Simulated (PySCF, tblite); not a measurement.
# CH₄GeO: diradical character, part 2 of 4

tblite 0.8.0 and PySCF 2.14.0. Atoms count from 0. Earlier steps stand in the parts before.

## 8. Diradical character: LC-wPBE/def2-SVP, geometry of multiplicity 3

What the job is given:

```
{"job": {"kind": "bs", "xc": "LC-wPBE", "basis": "def2-SVP", "rks": true, "grid": 1}, "charge": 0, "high_spin_multiplicity": 3}
C      0.782560    -0.626255    -0.405751
O      1.937863     0.007227    -0.543798
Ge    -0.954082     0.062743     0.072288
H      2.512786    -0.139142     0.223421
H     -1.408829     1.142550    -0.932729
H     -1.926076    -1.123599     0.044059
H     -0.937555     0.686286     1.488455
```

With the program's defaults for keys left out, this is: LC-wPBE/def2-SVP high-spin, broken-symmetry and restricted single points, gas phase.

Output:

```text
high-spin state, multiplicity 3
final grid: 27664 points
cycle   1  E = -2191.9013481309  dE = -2.030e-02  |g| = 1.473e-01  |ddm| = 2.482e-01
cycle   2  E = -2191.9029351915  dE = -1.587e-03  |g| = 1.253e-01  |ddm| = 1.197e-01
cycle   3  E = -2191.9057254502  dE = -2.790e-03  |g| = 9.984e-03  |ddm| = 5.202e-02
cycle   4  E = -2191.9058599595  dE = -1.345e-04  |g| = 3.425e-03  |ddm| = 2.039e-02
cycle   5  E = -2191.9058832267  dE = -2.327e-05  |g| = 1.540e-03  |ddm| = 9.493e-03
cycle   6  E = -2191.9058874703  dE = -4.244e-06  |g| = 5.577e-04  |ddm| = 4.746e-03
cycle   7  E = -2191.9058878232  dE = -3.529e-07  |g| = 2.653e-04  |ddm| = 1.064e-03
cycle   8  E = -2191.9058878980  dE = -7.485e-08  |g| = 1.010e-04  |ddm| = 5.275e-04
cycle   9  E = -2191.9058879123  dE = -1.429e-08  |g| = 2.154e-05  |ddm| = 2.315e-04
cycle  10  E = -2191.9058879134  dE = -1.059e-09  |g| = 7.521e-06  |ddm| = 6.433e-05
converged SCF energy = -2191.9058879134

broken-symmetry state, M_S = 0, start: spins of the second site flipped
final grid: 27664 points
cycle   1  E = -2191.8890776220  dE = -3.862e-03  |g| = 1.896e-02  |ddm| = 8.318e-02
cycle   2  E = -2191.8896518632  dE = -5.742e-04  |g| = 9.186e-03  |ddm| = 3.791e-02
cycle   3  E = -2191.8898646166  dE = -2.128e-04  |g| = 7.168e-03  |ddm| = 2.657e-02
cycle   4  E = -2191.8899617959  dE = -9.718e-05  |g| = 3.436e-03  |ddm| = 1.639e-02
cycle   5  E = -2191.8900342492  dE = -7.245e-05  |g| = 1.690e-03  |ddm| = 2.185e-02
cycle   6  E = -2191.8900507587  dE = -1.651e-05  |g| = 1.115e-03  |ddm| = 9.197e-03
cycle   7  E = -2191.8900615945  dE = -1.084e-05  |g| = 8.695e-04  |ddm| = 8.025e-03
cycle   8  E = -2191.8900666043  dE = -5.010e-06  |g| = 8.371e-04  |ddm| = 3.981e-03
cycle   9  E = -2191.8900714619  dE = -4.858e-06  |g| = 8.176e-04  |ddm| = 3.875e-03
cycle  10  E = -2191.8900789706  dE = -7.509e-06  |g| = 7.999e-04  |ddm| = 5.977e-03
cycle  11  E = -2191.8901012399  dE = -2.227e-05  |g| = 7.549e-04  |ddm| = 1.809e-02
cycle  12  E = -2191.8902061852  dE = -1.049e-04  |g| = 9.914e-04  |ddm| = 1.179e-01
cycle  13  E = -2191.8902006684  dE =  5.517e-06  |g| = 7.615e-04  |ddm| = 9.292e-03
cycle  14  E = -2191.8902109535  dE = -1.029e-05  |g| = 6.889e-04  |ddm| = 1.649e-02
cycle  15  E = -2191.8902312538  dE = -2.030e-05  |g| = 6.996e-04  |ddm| = 4.533e-02
cycle  16  E = -2191.8902368759  dE = -5.622e-06  |g| = 2.582e-04  |ddm| = 1.933e-02
cycle  17  E = -2191.8902433350  dE = -6.459e-06  |g| = 4.732e-04  |ddm| = 4.370e-02
cycle  18  E = -2191.8902435335  dE = -1.985e-07  |g| = 1.926e-04  |ddm| = 1.321e-03
cycle  19  E = -2191.8902436693  dE = -1.357e-07  |g| = 3.504e-05  |ddm| = 4.860e-03
cycle  20  E = -2191.8902436667  dE =  2.536e-09  |g| = 3.064e-05  |ddm| = 1.709e-03
converged SCF energy = -2191.8902436667

<S^2> high spin = 2.0069, broken symmetry = 0.9772
E(HS) - E(BS) = -3433.52 cm-1
J_noodleman = 3433.52 cm-1
J_unprojected = 1716.76 cm-1
J_yamaguchi = 3334.49 cm-1

restricted closed-shell singlet
final grid: 27664 points
cycle   1  E = -2191.8552904635  dE = -1.000e-02  |g| = 6.834e-02  |ddm| = 2.486e-01
cycle   2  E = -2191.8560625238  dE = -7.721e-04  |g| = 5.327e-02  |ddm| = 9.857e-02
cycle   3  E = -2191.8566402795  dE = -5.778e-04  |g| = 1.445e-02  |ddm| = 3.994e-02
cycle   4  E = -2191.8567434293  dE = -1.031e-04  |g| = 4.469e-03  |ddm| = 2.602e-02
cycle   5  E = -2191.8567761810  dE = -3.275e-05  |g| = 2.328e-03  |ddm| = 1.875e-02
cycle   6  E = -2191.8567879155  dE = -1.173e-05  |g| = 1.984e-03  |ddm| = 8.133e-03
cycle   7  E = -2191.8568037818  dE = -1.587e-05  |g| = 1.777e-03  |ddm| = 1.180e-02
cycle   8  E = -2191.8568369022  dE = -3.312e-05  |g| = 1.410e-03  |ddm| = 2.877e-02
cycle   9  E = -2191.8568784232  dE = -4.152e-05  |g| = 6.957e-04  |ddm| = 5.948e-02
cycle  10  E = -2191.8568844957  dE = -6.073e-06  |g| = 2.380e-04  |ddm| = 2.606e-02
cycle  11  E = -2191.8568851084  dE = -6.127e-07  |g| = 6.567e-05  |ddm| = 9.753e-03
cycle  12  E = -2191.8568851161  dE = -7.702e-09  |g| = 3.210e-05  |ddm| = 1.138e-03
converged SCF energy = -2191.8568851161
```

It took 13 s on 1 thread of Arm Neoverse V1, shared host; peak memory 0.33 GiB.

Key values:

```
                                                                           quantity          value
                                                                      J (Yamaguchi)      3334 cm⁻¹
                                                      low less high spin, projected  19.1 kcal/mol
closed shell less high spin (no spin gap: the broken-symmetry state lies far lower)  30.7 kcal/mol
```

## 9. Diradical character: CAM-B3LYP/def2-SVP, geometry of multiplicity 3

The job, as its differences from that of step 8:

```diff
@@ -1,2 +1,2 @@
-{"job": {"kind": "bs", "xc": "LC-wPBE", "basis": "def2-SVP", "rks": true, "grid": 1}, "charge": 0, "high_spin_multiplicity": 3}
+{"job": {"kind": "bs", "xc": "CAM-B3LYP", "basis": "def2-SVP", "rks": true, "grid": 1}, "charge": 0, "high_spin_multiplicity": 3}
 C      0.782560    -0.626255    -0.405751
```

Level: CAM-B3LYP/def2-SVP high-spin, broken-symmetry and restricted single points, gas phase.

Output:

```text
high-spin state, multiplicity 3
final grid: 27664 points
cycle   1  E = -2192.3109209202  dE = -2.029e-02  |g| = 1.270e-01  |ddm| = 3.060e-01
cycle   2  E = -2192.3121151961  dE = -1.194e-03  |g| = 1.129e-01  |ddm| = 1.237e-01
cycle   3  E = -2192.3145756769  dE = -2.460e-03  |g| = 1.011e-02  |ddm| = 5.292e-02
cycle   4  E = -2192.3146610617  dE = -8.538e-05  |g| = 4.729e-03  |ddm| = 1.838e-02
cycle   5  E = -2192.3146832117  dE = -2.215e-05  |g| = 2.694e-03  |ddm| = 8.822e-03
cycle   6  E = -2192.3146885642  dE = -5.353e-06  |g| = 5.544e-04  |ddm| = 4.780e-03
cycle   7  E = -2192.3146890096  dE = -4.453e-07  |g| = 1.893e-04  |ddm| = 1.499e-03
cycle   8  E = -2192.3146890416  dE = -3.203e-08  |g| = 5.792e-05  |ddm| = 3.495e-04
cycle   9  E = -2192.3146890459  dE = -4.268e-09  |g| = 1.516e-05  |ddm| = 1.295e-04
converged SCF energy = -2192.3146890459

broken-symmetry state, M_S = 0, start: spins of the second site flipped
final grid: 27664 points
cycle   1  E = -2192.2998491276  dE = -3.611e-03  |g| = 1.541e-02  |ddm| = 9.643e-02
cycle   2  E = -2192.3003163096  dE = -4.672e-04  |g| = 7.630e-03  |ddm| = 4.082e-02
cycle   3  E = -2192.3004700184  dE = -1.537e-04  |g| = 5.798e-03  |ddm| = 2.572e-02
cycle   4  E = -2192.3005560396  dE = -8.602e-05  |g| = 2.766e-03  |ddm| = 1.934e-02
cycle   5  E = -2192.3005934152  dE = -3.738e-05  |g| = 1.819e-03  |ddm| = 1.434e-02
cycle   6  E = -2192.3006147487  dE = -2.133e-05  |g| = 1.059e-03  |ddm| = 1.335e-02
cycle   7  E = -2192.3006221702  dE = -7.421e-06  |g| = 9.689e-04  |ddm| = 5.333e-03
cycle   8  E = -2192.3006297301  dE = -7.560e-06  |g| = 9.258e-04  |ddm| = 5.545e-03
cycle   9  E = -2192.3006388604  dE = -9.130e-06  |g| = 9.037e-04  |ddm| = 6.806e-03
cycle  10  E = -2192.3006576009  dE = -1.874e-05  |g| = 8.659e-04  |ddm| = 1.435e-02
cycle  11  E = -2192.3007515790  dE = -9.398e-05  |g| = 7.966e-04  |ddm| = 8.713e-02
cycle  12  E = -2192.3007599595  dE = -8.380e-06  |g| = 6.866e-04  |ddm| = 9.677e-03
cycle  13  E = -2192.3007980757  dE = -3.812e-05  |g| = 7.787e-04  |ddm| = 5.537e-02
cycle  14  E = -2192.3008228759  dE = -2.480e-05  |g| = 6.909e-04  |ddm| = 6.370e-02
cycle  15  E = -2192.3008210786  dE =  1.797e-06  |g| = 2.291e-04  |ddm| = 9.086e-03
cycle  16  E = -2192.3008275636  dE = -6.485e-06  |g| = 6.735e-04  |ddm| = 4.624e-02
cycle  17  E = -2192.3008279568  dE = -3.933e-07  |g| = 7.677e-05  |ddm| = 2.624e-03
cycle  18  E = -2192.3008280320  dE = -7.523e-08  |g| = 2.798e-04  |ddm| = 8.749e-03
cycle  19  E = -2192.3008281201  dE = -8.809e-08  |g| = 7.989e-05  |ddm| = 8.137e-04
cycle  20  E = -2192.3008281306  dE = -1.052e-08  |g| = 1.325e-05  |ddm| = 3.638e-04
cycle  21  E = -2192.3008281340  dE = -3.347e-09  |g| = 3.733e-06  |ddm| = 8.548e-04
converged SCF energy = -2192.3008281340

<S^2> high spin = 2.0065, broken symmetry = 0.9692
E(HS) - E(BS) = -3042.12 cm-1
J_noodleman = 3042.12 cm-1
J_unprojected = 1521.06 cm-1
J_yamaguchi = 2932.99 cm-1

restricted closed-shell singlet
final grid: 27664 points
cycle   1  E = -2192.2704121001  dE = -8.658e-03  |g| = 8.190e-02  |ddm| = 2.979e-01
cycle   2  E = -2192.2705432855  dE = -1.312e-04  |g| = 8.485e-02  |ddm| = 1.274e-01
cycle   3  E = -2192.2718823693  dE = -1.339e-03  |g| = 1.464e-02  |ddm| = 5.930e-02
cycle   4  E = -2192.2719701684  dE = -8.780e-05  |g| = 4.447e-03  |ddm| = 2.440e-02
cycle   5  E = -2192.2720186904  dE = -4.852e-05  |g| = 3.138e-03  |ddm| = 2.371e-02
cycle   6  E = -2192.2720507554  dE = -3.207e-05  |g| = 2.746e-03  |ddm| = 1.750e-02
cycle   7  E = -2192.2721069542  dE = -5.620e-05  |g| = 2.265e-03  |ddm| = 3.556e-02
cycle   8  E = -2192.2722019636  dE = -9.501e-05  |g| = 8.209e-04  |ddm| = 1.062e-01
cycle   9  E = -2192.2722081823  dE = -6.219e-06  |g| = 2.585e-04  |ddm| = 2.583e-02
cycle  10  E = -2192.2722086995  dE = -5.172e-07  |g| = 1.004e-04  |ddm| = 9.630e-03
cycle  11  E = -2192.2722087031  dE = -3.625e-09  |g| = 2.782e-05  |ddm| = 1.957e-04
converged SCF energy = -2192.2722087031
```

Run time: 7 s. Hardware: 1 thread of Arm Neoverse V1, shared host; peak memory 0.34 GiB.

In short:

```
                                                                           quantity          value
                                                                      J (Yamaguchi)      2933 cm⁻¹
                                                      low less high spin, projected  16.8 kcal/mol
closed shell less high spin (no spin gap: the broken-symmetry state lies far lower)  26.7 kcal/mol
```

## 10. Diradical character: LC-wPBE/def2-SVP in n-hexane, other SCF options, geometry of multiplicity 3

The job, as its differences from that of step 9:

```diff
@@ -1,2 +1,2 @@
-{"job": {"kind": "bs", "xc": "CAM-B3LYP", "basis": "def2-SVP", "rks": true, "grid": 1}, "charge": 0, "high_spin_multiplicity": 3}
+{"job": {"kind": "bs", "xc": "LC-wPBE", "basis": "def2-SVP", "rks": true, "grid": 1, "solvent": "n-hexane", "scf": {"guess": "atom", "max_cycle": 88}}, "charge": 0, "high_spin_multiplicity": 3}
 C      0.782560    -0.626255    -0.405751
```

Method: LC-wPBE/def2-SVP high-spin, broken-symmetry and restricted single points, IEF-PCM n-hexane.

Output:

```text
high-spin state, multiplicity 3
final grid: 27664 points
cycle   1  E = -2191.8345188019  dE =  4.621e-01  |g| = 4.012e-01  |ddm| = 1.870e+00
cycle   2  E = -2191.8661487902  dE = -3.163e-02  |g| = 3.514e-01  |ddm| = 5.227e-01
cycle   3  E = -2191.9055708202  dE = -3.942e-02  |g| = 5.205e-02  |ddm| = 2.446e-01
cycle   4  E = -2191.9076001606  dE = -2.029e-03  |g| = 2.132e-02  |ddm| = 8.103e-02
cycle   5  E = -2191.9081758367  dE = -5.757e-04  |g| = 9.977e-03  |ddm| = 4.261e-02
cycle   6  E = -2191.9083064407  dE = -1.306e-04  |g| = 4.448e-03  |ddm| = 2.173e-02
cycle   7  E = -2191.9083422858  dE = -3.585e-05  |g| = 1.874e-03  |ddm| = 1.281e-02
cycle   8  E = -2191.9083491317  dE = -6.846e-06  |g| = 5.200e-04  |ddm| = 5.910e-03
cycle   9  E = -2191.9083494704  dE = -3.387e-07  |g| = 1.096e-04  |ddm| = 2.003e-03
cycle  10  E = -2191.9083495002  dE = -2.977e-08  |g| = 3.164e-05  |ddm| = 3.921e-04
cycle  11  E = -2191.9083495027  dE = -2.499e-09  |g| = 1.095e-05  |ddm| = 1.071e-04
converged SCF energy = -2191.9083495027

broken-symmetry state, M_S = 0, start: spins of the second site flipped
final grid: 27664 points
cycle   1  E = -2191.8916918503  dE = -3.921e-03  |g| = 1.913e-02  |ddm| = 8.405e-02
cycle   2  E = -2191.8923047369  dE = -6.129e-04  |g| = 9.323e-03  |ddm| = 3.902e-02
cycle   3  E = -2191.8925477985  dE = -2.431e-04  |g| = 7.128e-03  |ddm| = 2.848e-02
cycle   4  E = -2191.8926537229  dE = -1.059e-04  |g| = 3.652e-03  |ddm| = 1.708e-02
cycle   5  E = -2191.8927381299  dE = -8.441e-05  |g| = 1.761e-03  |ddm| = 2.388e-02
cycle   6  E = -2191.8927566158  dE = -1.849e-05  |g| = 1.122e-03  |ddm| = 9.938e-03
cycle   7  E = -2191.8927679608  dE = -1.135e-05  |g| = 8.388e-04  |ddm| = 8.564e-03
cycle   8  E = -2191.8927722773  dE = -4.316e-06  |g| = 8.052e-04  |ddm| = 3.670e-03
cycle   9  E = -2191.8927773302  dE = -5.053e-06  |g| = 7.808e-04  |ddm| = 3.831e-03
cycle  10  E = -2191.8927844276  dE = -7.097e-06  |g| = 7.617e-04  |ddm| = 5.986e-03
cycle  11  E = -2191.8928065706  dE = -2.214e-05  |g| = 7.086e-04  |ddm| = 1.929e-02
cycle  12  E = -2191.8928957736  dE = -8.920e-05  |g| = 8.750e-04  |ddm| = 1.104e-01
cycle  13  E = -2191.8928937433  dE =  2.030e-06  |g| = 6.973e-04  |ddm| = 4.195e-03
cycle  14  E = -2191.8929023291  dE = -8.586e-06  |g| = 6.198e-04  |ddm| = 1.703e-02
cycle  15  E = -2191.8929128866  dE = -1.056e-05  |g| = 4.788e-04  |ddm| = 3.052e-02
cycle  16  E = -2191.8929190229  dE = -6.136e-06  |g| = 1.997e-04  |ddm| = 2.491e-02
cycle  17  E = -2191.8929224093  dE = -3.386e-06  |g| = 2.613e-04  |ddm| = 2.615e-02
cycle  18  E = -2191.8929224759  dE = -6.664e-08  |g| = 8.279e-05  |ddm| = 5.990e-04
cycle  19  E = -2191.8929225025  dE = -2.661e-08  |g| = 4.599e-05  |ddm| = 1.961e-03
cycle  20  E = -2191.8929225050  dE = -2.433e-09  |g| = 1.101e-05  |ddm| = 1.621e-04
converged SCF energy = -2191.8929225050

<S^2> high spin = 2.0069, broken symmetry = 0.9743
E(HS) - E(BS) = -3385.83 cm-1
J_noodleman = 3385.83 cm-1
J_unprojected = 1692.92 cm-1
J_yamaguchi = 3279.17 cm-1

restricted closed-shell singlet
final grid: 27664 points
cycle   1  E = -2191.7883749491  dE =  5.082e-01  |g| = 5.972e-01  |ddm| = 2.631e+00
cycle   2  E = -2191.8086300266  dE = -2.026e-02  |g| = 5.565e-01  |ddm| = 8.088e-01
cycle   3  E = -2191.8585238394  dE = -4.989e-02  |g| = 6.082e-02  |ddm| = 3.960e-01
cycle   4  E = -2191.8597255662  dE = -1.202e-03  |g| = 2.431e-02  |ddm| = 1.057e-01
cycle   5  E = -2191.8600528621  dE = -3.273e-04  |g| = 9.439e-03  |ddm| = 5.388e-02
cycle   6  E = -2191.8601889462  dE = -1.361e-04  |g| = 6.691e-03  |ddm| = 3.643e-02
cycle   7  E = -2191.8602926237  dE = -1.037e-04  |g| = 5.261e-03  |ddm| = 2.867e-02
cycle   8  E = -2191.8604245058  dE = -1.319e-04  |g| = 4.645e-03  |ddm| = 3.730e-02
cycle   9  E = -2191.8607095321  dE = -2.850e-04  |g| = 3.401e-03  |ddm| = 9.633e-02
cycle  10  E = -2191.8609815717  dE = -2.720e-04  |g| = 2.006e-03  |ddm| = 1.828e-01
cycle  11  E = -2191.8609829286  dE = -1.357e-06  |g| = 8.409e-04  |ddm| = 2.364e-03
cycle  12  E = -2191.8609933480  dE = -1.042e-05  |g| = 3.848e-04  |ddm| = 3.900e-02
cycle  13  E = -2191.8609935133  dE = -1.653e-07  |g| = 1.300e-04  |ddm| = 4.766e-03
cycle  14  E = -2191.8609935216  dE = -8.311e-09  |g| = 2.919e-05  |ddm| = 2.848e-04
converged SCF energy = -2191.8609935216
```

Run time: 7 s. Hardware: 1 thread of Arm Neoverse V1, shared host; peak memory 0.39 GiB.

In short:

```
                                                                           quantity          value
                                                                      J (Yamaguchi)      3279 cm⁻¹
                                                      low less high spin, projected  18.8 kcal/mol
closed shell less high spin (no spin gap: the broken-symmetry state lies far lower)  29.7 kcal/mol
```

## 11. Diradical character: CASSCF and SC-NEVPT2/def2-SVP (2,2), geometry of multiplicity 3

What the job is given:

```
{"job": {"kind": "cas", "basis": "def2-SVP", "active": "magnetic", "orbitals": "high", "xc": "HF"}, "charge": 0, "high_spin_multiplicity": 3}
C      0.782560    -0.626255    -0.405751
O      1.937863     0.007227    -0.543798
Ge    -0.954082     0.062743     0.072288
H      2.512786    -0.139142     0.223421
H     -1.408829     1.142550    -0.932729
H     -1.926076    -1.123599     0.044059
H     -0.937555     0.686286     1.488455
```

With the program's defaults for keys left out, this is: CASSCF and SC-NEVPT2/def2-SVP spin states, gas phase.

Output:

```text
start orbitals: natural orbitals of the high-spin HF determinant (converged)
active space: 2 electrons in 2 orbitals, 24 closed; orbitals optimised for multiplicities 3
macro   0  E = -2189.9575588200  dE =  0.000e+00  |g| = 2.447e-02
macro   1  E = -2189.9577460212  dE = -1.872e-04  |g| = 1.162e-02
macro   2  E = -2189.9577928793  dE = -4.686e-05  |g| = 4.869e-03
macro   3  E = -2189.9577977553  dE = -4.876e-06  |g| = 2.649e-03
macro   4  E = -2189.9577995499  dE = -1.795e-06  |g| = 1.028e-03
macro   5  E = -2189.9577997704  dE = -2.206e-07  |g| = 4.749e-04
macro   6  E = -2189.9577998053  dE = -3.488e-08  |g| = 1.215e-04
CASSCF converged, mean energy = -2189.9577998053
2S+1 = 3  root 0  E(CAS) = -2189.95779981  E(NEVPT2) = -2190.46799713  occupations 1.000 1.000
2S+1 = 1  root 0  E(CAS) = -2189.90166324  E(NEVPT2) = -2190.42267858  occupations 1.565 0.435
2S+1 = 1  root 1  E(CAS) = -2189.88575969  E(NEVPT2) = -2190.41569608  occupations 1.151 0.849
2S+1 = 1  root 2  E(CAS) = -2189.81333696  E(NEVPT2) = -2190.36179131  occupations 1.581 0.419
D(spin-spin) = 0.6728 cm-1, E/D = 0.089
D(spin-orbit) = 0.0519 cm-1, D(total) = 0.6931 cm-1, E/D = 0.100
```

Run time: 2 s. Hardware: 1 thread of Arm Neoverse V1, shared host; peak memory 0.39 GiB.

J and the spin gap of this run are not to be taken as properties: the orbitals were optimised for multiplicity 3 alone, so the other state lies too high.

[end of part 2 of 4]
